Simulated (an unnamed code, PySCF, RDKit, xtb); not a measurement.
# C3H9ClTi: ranking a sample of isomers, part 2 of 2

A sample of isomers of C3H9ClTi is drawn. Aim: find which of them has the lowest free energy at 298.15 K, then its properties. The sample is small against all isomers, and the most stable one of this formula need not be in it. One structure proposed beforehand is put among the starts (marked given), to see whether the search confirms or beats it.

xtb, the unnamed code and PySCF; isolated molecules.

## Step 12: The ranking

Energies in kcal/mol from c625a; G adds the thermal terms to the CCSD(T)/def2-SVP + MP2/def2-TZVPP - MP2/def2-SVP energy. The columns left of the relaxed level are at the tight-binding geometries.

```
label                         SMILES     spin  HF/STO-3G  r2SCAN-D4/def2-SVP  PBE0-D4/def2-SVP  HF/def2-SVP  MP2/def2-SVP  CCSD(T)/def2-SVP + MP2/def2-TZVPP - MP2/def2-SVP     G  share at equilibrium     T1
c625a    [CH3][Ti]([CH3])([CH3])[Cl]  singlet        0.0                 0.0               0.0          0.0           0.0                                               0.0   0.0               100.0 %  0.016
 c642  [CH3][Ti]([CH3])([CH3])[Cl] ‡  triplet      125.9                68.9              50.8         22.8          60.5                                              56.3  53.5               < 0.1 %  0.023
 c640  [CH3][C]1([CH3])[Cl][TiH3]1 ‡  singlet       97.0                87.9              80.1         79.7          79.2                                              80.1  79.4               < 0.1 %  0.019
```

‡ marks the bonded skeleton alone, with all bonds drawn single: no Lewis structure was assigned that passes a check against the bond lengths.

Lowest found: c625a, `[CH3][Ti]([CH3])([CH3])[Cl]`, a singlet. Bond lengths: C1–Ti5 2.040 Å, C2–Ti5 2.040 Å, C3–Ti5 2.040 Å, Cl4–Ti5 2.201 Å, C1–H6 1.103 Å, C1–H7 1.104 Å, C1–H8 1.103 Å, C2–H9 1.103 Å, C2–H10 1.104 Å, C2–H11 1.103 Å, C3–H12 1.104 Å, C3–H13 1.103 Å, C3–H14 1.103 Å. Some angles: C1–Ti5–C2 106.7°, C1–Ti5–C3 106.7°, C1–Ti5–Cl4 112.1°, C2–Ti5–C3 106.7°, C2–Ti5–Cl4 112.1°, C3–Ti5–Cl4 112.1°, Ti5–C1–H6 109.8°, Ti5–C1–H7 109.0°, Ti5–C1–H8 109.8°, Ti5–C2–H9 109.7°.

```xyz
14

C    -1.7784    0.6611   -0.0544
C     1.2034    0.6887    1.2964
C     0.3947   -1.6569   -0.8381
Cl    0.9356    1.5856   -2.0965
Ti    0.1975    0.3346   -0.4427
H    -2.3786    0.4244   -0.9496
H    -2.0925    0.0129    0.7824
H    -1.9349    1.7185    0.2195
H     2.2721    0.4483    1.1635
H     0.7790    0.0543    2.0941
H     1.1016    1.7512    1.5767
H     0.0236   -2.2336    0.0273
H     1.4565   -1.8995   -1.0150
H    -0.1927   -1.9186   -1.7348
```

## Step 13: Density, orbitals and dipole (PBE0/def2-SVPD)

input.yaml reads:

```yaml
crystal:
  periodic: [false, false, false]
  atoms:
    - symbol: C
      position_ang: [-1.778431, 0.661094, -0.054422]
    - symbol: C
      position_ang: [1.203397, 0.688739, 1.296369]
    - symbol: C
      position_ang: [0.394747, -1.656902, -0.838079]
    - symbol: Cl
      position_ang: [0.935598, 1.585553, -2.096453]
    - symbol: Ti
      position_ang: [0.197510, 0.334641, -0.442741]
    - symbol: H
      position_ang: [-2.378644, 0.424351, -0.949573]
    - symbol: H
      position_ang: [-2.092548, 0.012864, 0.782394]
    - symbol: H
      position_ang: [-1.934909, 1.718525, 0.219498]
    - symbol: H
      position_ang: [2.272146, 0.448309, 1.163521]
    - symbol: H
      position_ang: [0.778971, 0.054255, 2.094074]
    - symbol: H
      position_ang: [1.101576, 1.751154, 1.576657]
    - symbol: H
      position_ang: [0.023612, -2.233641, 0.027259]
    - symbol: H
      position_ang: [1.456546, -1.899493, -1.014992]
    - symbol: H
      position_ang: [-0.192671, -1.918648, -1.734814]
basis:
  gaussian: {orbitals: def2-SVPD}
hamiltonian: {xc: pbe0}
output: {forces: true, orbitals: {seedname: orbitals}}
```

Run with:

```
$ dft run input.yaml --threads 2 --pin off --max-ram 6090MiB --events-out events.jsonl --progress --plain --runs-dir runs
```

Output, shortened:

```text
Warning: RAYON_NUM_THREADS=2 ignored (pool sized by the plan → 2); use --threads N
Functional definition: PBE0
  name "PBE0"
[...]
1920 factors; integrals over basis functions are off by at most 1.2e-3 eV
[...]
mean field -38874.65245890 eV, -1428.6171276786 hartree, gradient 1.2e-5 eV, S^2 0.000000; 0 other end points of the search recorded, 0 dependent functions left out
[...]
Atom 9 at     0.778971     0.054255     2.094074 Å, force     0.024256     0.027763    -0.019892 eV/Å
Atom 10 at     1.101576     1.751154     1.576657 Å, force     0.011417    -0.047727     0.001856 eV/Å
Atom 11 at     0.023612    -2.233641     0.027259 Å, force     0.016510     0.009672    -0.037886 eV/Å
Atom 12 at     1.456546    -1.899493    -1.014992 Å, force    -0.047564    -0.005088     0.006927 eV/Å
Atom 13 at    -0.192671    -1.918648    -1.734814 Å, force     0.027071    -0.004155     0.039916 eV/Å
Dipole moment:    -0.145153    -0.245968     0.325211 e Å
```

Run time: 7.8 s. Hardware: 2 threads of Intel Xeon 6975P-C (Granite Rapids), shared host; peak memory 0.66 GiB.

## Step 14: Electronic excitations (TD-PBE0/def2-SVPD)

An in-house driver calls PySCF's response routines at TD-PBE0/def2-SVPD; it has no typed input.

Output:

```text
coarse grid: 51560 points
cycle   1  E = -1428.4507376940  dE = -8.246e-02  |g| = 7.745e-01  |ddm| = 4.285e+00
cycle   2  E = -1426.8587598807  dE =  1.592e+00  |g| = 2.941e+00  |ddm| = 3.336e+00
cycle   3  E = -1428.5720760052  dE = -1.713e+00  |g| = 3.986e-01  |ddm| = 2.731e+00
cycle   4  E = -1428.6066684761  dE = -3.459e-02  |g| = 1.934e-01  |ddm| = 7.172e-01
cycle   5  E = -1428.6169417771  dE = -1.027e-02  |g| = 2.696e-02  |ddm| = 2.515e-01
cycle   6  E = -1428.6171471663  dE = -2.054e-04  |g| = 3.680e-03  |ddm| = 5.288e-02
cycle   7  E = -1428.6171520123  dE = -4.846e-06  |g| = 1.336e-03  |ddm| = 1.013e-02
final grid: 106976 points
cycle   8  E = -1428.6171920530  dE =  5.313e-07  |g| = 2.108e-03  |ddm| = 7.045e-03
cycle   9  E = -1428.6171848979  dE =  7.155e-06  |g| = 5.519e-03  |ddm| = 9.943e-03
cycle  10  E = -1428.6171931705  dE = -8.273e-06  |g| = 6.370e-04  |ddm| = 8.358e-03
cycle  11  E = -1428.6171932807  dE = -1.102e-07  |g| = 8.172e-05  |ddm| = 1.078e-03
cycle  12  E = -1428.6171932829  dE = -2.200e-09  |g| = 1.718e-05  |ddm| = 1.260e-04
cycle  13  E = -1428.6171932831  dE = -1.878e-10  |g| = 6.680e-06  |ddm| = 4.042e-05
converged SCF energy = -1428.6171932831

Static polarisability (au): isotropic 94.441, principal 94.035 94.056 95.233

Singlet excitations
state   eV       nm        f      main configurations
  1   3.5723    347.1   0.00000   H->L 0.49, H-1->L+1 0.48
  2   3.6952    335.5   0.00007   H-1->L 0.46, H->L+1 0.46
  3   3.6956    335.5   0.00007   H-1->L+1 0.46, H->L 0.46
  4   3.9128    316.9   0.00017   H->L+1 0.48, H-1->L 0.48
  5   4.2176    294.0   0.00005   H-2->L 0.96
  6   4.2182    293.9   0.00005   H-2->L+1 0.96
  7   4.6047    269.3   0.00393   H->L+2 0.94
  8   4.6058    269.2   0.00394   H-1->L+2 0.94

Triplet excitations (Tamm-Dancoff, eV): 3.2479 3.2845 3.2850
```

The roots found:

| excited state | energy (eV) | strength |
| --- | --- | --- |
| 1 | 3.572 | 0.0000 |
| 2 | 3.695 | 0.0001 |
| 3 | 3.696 | 0.0001 |
| 4 | 3.913 | 0.0002 |
| 5 | 4.218 | 0.0001 |
| 6 | 4.218 | 0.0001 |
| 7 | 4.605 | 0.0039 |
| 8 | 4.606 | 0.0039 |

## Step 15: NMR shieldings (GIAO PBE0/pcSseg-1)

An in-house driver calls PySCF's response routines at GIAO PBE0/pcSseg-1; it has no typed input.

Output:

```text
coarse grid: 51560 points
cycle   1  E = -1428.6215605839  dE = -4.802e-02  |g| = 8.696e-01  |ddm| = 3.398e+00
cycle   2  E = -1426.2494301714  dE =  2.372e+00  |g| = 4.034e+00  |ddm| = 2.287e+00
cycle   3  E = -1428.7490569026  dE = -2.500e+00  |g| = 4.671e-01  |ddm| = 1.926e+00
cycle   4  E = -1428.7964170384  dE = -4.736e-02  |g| = 1.983e-01  |ddm| = 4.703e-01
cycle   5  E = -1428.8053703979  dE = -8.953e-03  |g| = 2.799e-02  |ddm| = 1.727e-01
cycle   6  E = -1428.8055240719  dE = -1.537e-04  |g| = 4.582e-03  |ddm| = 3.026e-02
cycle   7  E = -1428.8055300393  dE = -5.967e-06  |g| = 1.523e-03  |ddm| = 6.331e-03
final grid: 106976 points
cycle   8  E = -1428.8055948512  dE =  2.424e-06  |g| = 3.690e-03  |ddm| = 5.065e-03
cycle   9  E = -1428.8055709719  dE =  2.388e-05  |g| = 1.109e-02  |ddm| = 1.207e-02
cycle  10  E = -1428.8055979113  dE = -2.694e-05  |g| = 5.748e-04  |ddm| = 9.003e-03
cycle  11  E = -1428.8055979900  dE = -7.866e-08  |g| = 8.695e-05  |ddm| = 5.699e-04
cycle  12  E = -1428.8055979922  dE = -2.235e-09  |g| = 1.595e-05  |ddm| = 1.057e-04
cycle  13  E = -1428.8055979924  dE = -1.519e-10  |g| = 6.123e-06  |ddm| = 2.766e-05
converged SCF energy = -1428.8055979924

GIAO shielding tensors (ppm)
atom      isotropic    diamagn.    paramagn.     s11        s22        s33       span
  0 C      106.753     255.443    -148.690     70.260     73.897    176.102    105.843
  1 C      106.752     255.439    -148.687     70.136     74.018    176.101    105.964
  2 C      106.707     255.443    -148.736     70.398     73.612    176.112    105.713
  3 Cl     284.836    1151.429    -866.594    -90.272    -89.669   1034.448   1124.719
  4 Ti   -2139.190    1609.083   -3748.272  -2602.657  -1907.635  -1907.277    695.380
  5 H       29.261      29.877      -0.616     21.273     32.017     34.494     13.220
  6 H       28.671      31.169      -2.498     19.305     33.114     33.593     14.288
  7 H       29.268      29.869      -0.601     21.280     32.013     34.510     13.230
  8 H       29.273      29.889      -0.616     21.251     32.021     34.547     13.296
  9 H       28.669      31.166      -2.497     19.320     33.100     33.587     14.267
 10 H       29.259      29.854      -0.595     21.290     32.021     34.464     13.174
 11 H       28.680      31.169      -2.489     19.308     33.123     33.609     14.301
 12 H       29.253      29.864      -0.611     21.290     32.006     34.463     13.173
 13 H       29.266      29.885      -0.619     21.260     32.007     34.530     13.270
```

Isotropic shieldings, averaged over atoms that the bond graph makes equivalent (absolute, not shifts):

```
                                  atoms  shielding (ppm)
                             C1, C2, C3            106.7
                                    Cl4            284.8
                                    Ti5          -2139.2
H6, H7, H8, H9, H10, H11, H12, H13, H14            29.07
```

## Step 16: The cation at the same geometry (PBE0/def2-SVPD)

Edit input.yaml of step 13 so:

```diff
@@ -32,4 +32,9 @@
 basis:
-  gaussian: {orbitals: def2-SVPD}
-hamiltonian: {xc: pbe0}
-output: {forces: true, orbitals: {seedname: orbitals}}
+  gaussian:
+    orbitals: def2-SVPD
+total_charge: 1
+magnetization:
+  spin_polarized: true
+  initial_magnetization: 1
+hamiltonian:
+  xc: {name: PBE0}
```

Run with:

```
$ dft run input.yaml --threads 2 --pin off --max-ram 6090MiB --events-out events.jsonl --progress --plain --runs-dir runs
```

Output, shortened:

```text
Warning: RAYON_NUM_THREADS=2 ignored (pool sized by the plan → 2); use --threads N
[... 2 set-up lines as earlier in the session ...]
[...]
1860 factors; their error is unknown
[...]
mean field -38864.84337763 eV, -1428.2566505908 hartree, gradient 5.2e-6 eV, S^2 0.768655; 10 other end points of the search recorded, 0 dependent functions left out
reference -38864.84342451 eV, -1428.2566523136 hartree; 33, 32 occupied and 160, 161 virtual orbitals, 1860 factors
Total energy: -38864.84342451 eV, -1428.2566523136 hartree
```

Wall time 75 s (2 threads of Intel Xeon 6975P-C (Granite Rapids), shared host); peak memory 1.3 GiB.

Difference from the parent: 9.81 eV.

## Step 17: The anion at the same geometry (PBE0/def2-SVPD)

input.yaml reads:

```yaml
crystal:
  periodic: [false, false, false]
  atoms:
    - {symbol: C, position_ang: [-1.778431, 0.661094, -0.054422]}
    - {symbol: C, position_ang: [1.203397, 0.688739, 1.296369]}
    - {symbol: C, position_ang: [0.394747, -1.656902, -0.838079]}
    - {symbol: Cl, position_ang: [0.935598, 1.585553, -2.096453]}
    - {symbol: Ti, position_ang: [0.197510, 0.334641, -0.442741]}
    - {symbol: H, position_ang: [-2.378644, 0.424351, -0.949573]}
    - {symbol: H, position_ang: [-2.092548, 0.012864, 0.782394]}
    - {symbol: H, position_ang: [-1.934909, 1.718525, 0.219498]}
    - {symbol: H, position_ang: [2.272146, 0.448309, 1.163521]}
    - {symbol: H, position_ang: [0.778971, 0.054255, 2.094074]}
    - {symbol: H, position_ang: [1.101576, 1.751154, 1.576657]}
    - {symbol: H, position_ang: [0.023612, -2.233641, 0.027259]}
    - {symbol: H, position_ang: [1.456546, -1.899493, -1.014992]}
    - {symbol: H, position_ang: [-0.192671, -1.918648, -1.734814]}
basis:
  gaussian:
    orbitals: def2-SVPD
scf:
  lower_state_search: "off"
magnetization:
  spin_polarized: true
  initial_magnetization: 1
total_charge: -1
hamiltonian:
  xc: pbe0
```

Run with:

```
$ dft run input.yaml --threads 2 --pin off --max-ram 6090MiB --events-out events.jsonl --progress --plain --runs-dir runs
```

Output, shortened:

```text
Warning: RAYON_NUM_THREADS=2 ignored (pool sized by the plan → 2); use --threads N
[... 2 set-up lines as earlier in the session ...]
[...]
1860 factors; their error is unknown
[...]
mean field -38875.40662886 eV, -1428.6448429137 hartree, gradient 2.4e-6 eV, S^2 0.753501; 0 other end points of the search recorded, 0 dependent functions left out
reference -38875.40667707 eV, -1428.6448446853 hartree; 34, 33 occupied and 159, 160 virtual orbitals, 1860 factors
Total energy: -38875.40667707 eV, -1428.6448446853 hartree
Checks for a lower state left out: stability, starts, cluster_reference, orbital_swaps, neighbouring_geometries, increment
```

Wall time 11 s (2 threads of Intel Xeon 6975P-C (Granite Rapids), shared host); peak memory 0.87 GiB.

Parent less the species with the added electron: 0.75 eV.

## Step 18: The triplet at the same geometry (PBE0/def2-SVPD)

Edit input.yaml of step 17 so:

```diff
@@ -18,11 +18,4 @@
 basis:
-  gaussian:
-    orbitals: def2-SVPD
-scf:
-  lower_state_search: "off"
-magnetization:
-  spin_polarized: true
-  initial_magnetization: 1
-total_charge: -1
-hamiltonian:
-  xc: pbe0
+  gaussian: {orbitals: def2-SVPD}
+magnetization: {spin_polarized: true, initial_magnetization: 2}
+hamiltonian: {xc: pbe0}
```

Run with:

```
$ dft run input.yaml --threads 2 --pin off --max-ram 6090MiB --events-out events.jsonl --progress --plain --runs-dir runs
```

Output, shortened:

```text
Warning: RAYON_NUM_THREADS=2 ignored (pool sized by the plan → 2); use --threads N
[... 2 set-up lines as earlier in the session ...]
[...]
1860 factors; their error is unknown
[...]
mean field -38871.50017093 eV, -1428.5012832325 hartree, gradient 9.3e-6 eV, S^2 2.009743; 7 other end points of the search recorded, 0 dependent functions left out
reference -38871.50021981 eV, -1428.5012850290 hartree; 34, 32 occupied and 159, 161 virtual orbitals, 1860 factors
Total energy: -38871.50021981 eV, -1428.5012850290 hartree
```

Run time: 2.7 min. Hardware: 2 threads of Intel Xeon 6975P-C (Granite Rapids), shared host; peak memory 1.3 GiB.

It lies 3.15 eV above the singlet.

## Step 19: Summary of results

What follows sums up all 2 parts.

| quantity | value |
| --- | --- |
| lowest structure found | [CH3][Ti]([CH3])([CH3])[Cl], singlet |
| next finalist | [CH3][Ti]([CH3])([CH3])[Cl] ‡, triplet, 53.5 kcal/mol higher in G |
| share at equilibrium, among the finalists | 100.0 % |
| funnel | 8 starts, 4 minima at GFN2-xTB, 5 screening runs, 3 relaxed, 3 ranked |
| dipole moment (PBE0/def2-SVPD) | 2.08 D |
| HOMO energy (PBE0/def2-SVPD) | -8.08 eV |
| LUMO energy (PBE0/def2-SVPD) | -2.04 eV |
| HOMO–LUMO gap (PBE0/def2-SVPD) | 6.04 eV |
| lowest excitation (TD-PBE0/def2-SVPD) | 3.57 eV (f = 0.000) |
| lowest triplet excitation, same level, Tamm-Dancoff | 3.25 eV |
| vertical ionisation energy | 9.81 eV |
| vertical electron affinity | 0.75 eV |
| vertical triplet less singlet | +3.15 eV |

**Reading.** The lowest structure found is `[CH3][Ti]([CH3])([CH3])[Cl]`. Among the finalists first place is clear (53.5 kcal/mol); structures outside the list aren't covered. HF/STO-3G, r2SCAN-D4/def2-SVP, PBE0-D4/def2-SVP, HF/def2-SVP and MP2/def2-SVP already put its bonding pattern lowest among the structures in one piece. The structure proposed beforehand is the winner. Lowest found is not proven lowest: the search is finite, and each finalist counts with one conformer. Only 1 drawn pattern was tried, so whole families of isomers are missing, and the result ranks this sample alone. The lowest isomer need not be the one that is made and kept in a bottle, which depends on barriers.

‡ marks the bonded skeleton alone, with all bonds drawn single: no Lewis structure was assigned that passes a check against the bond lengths.
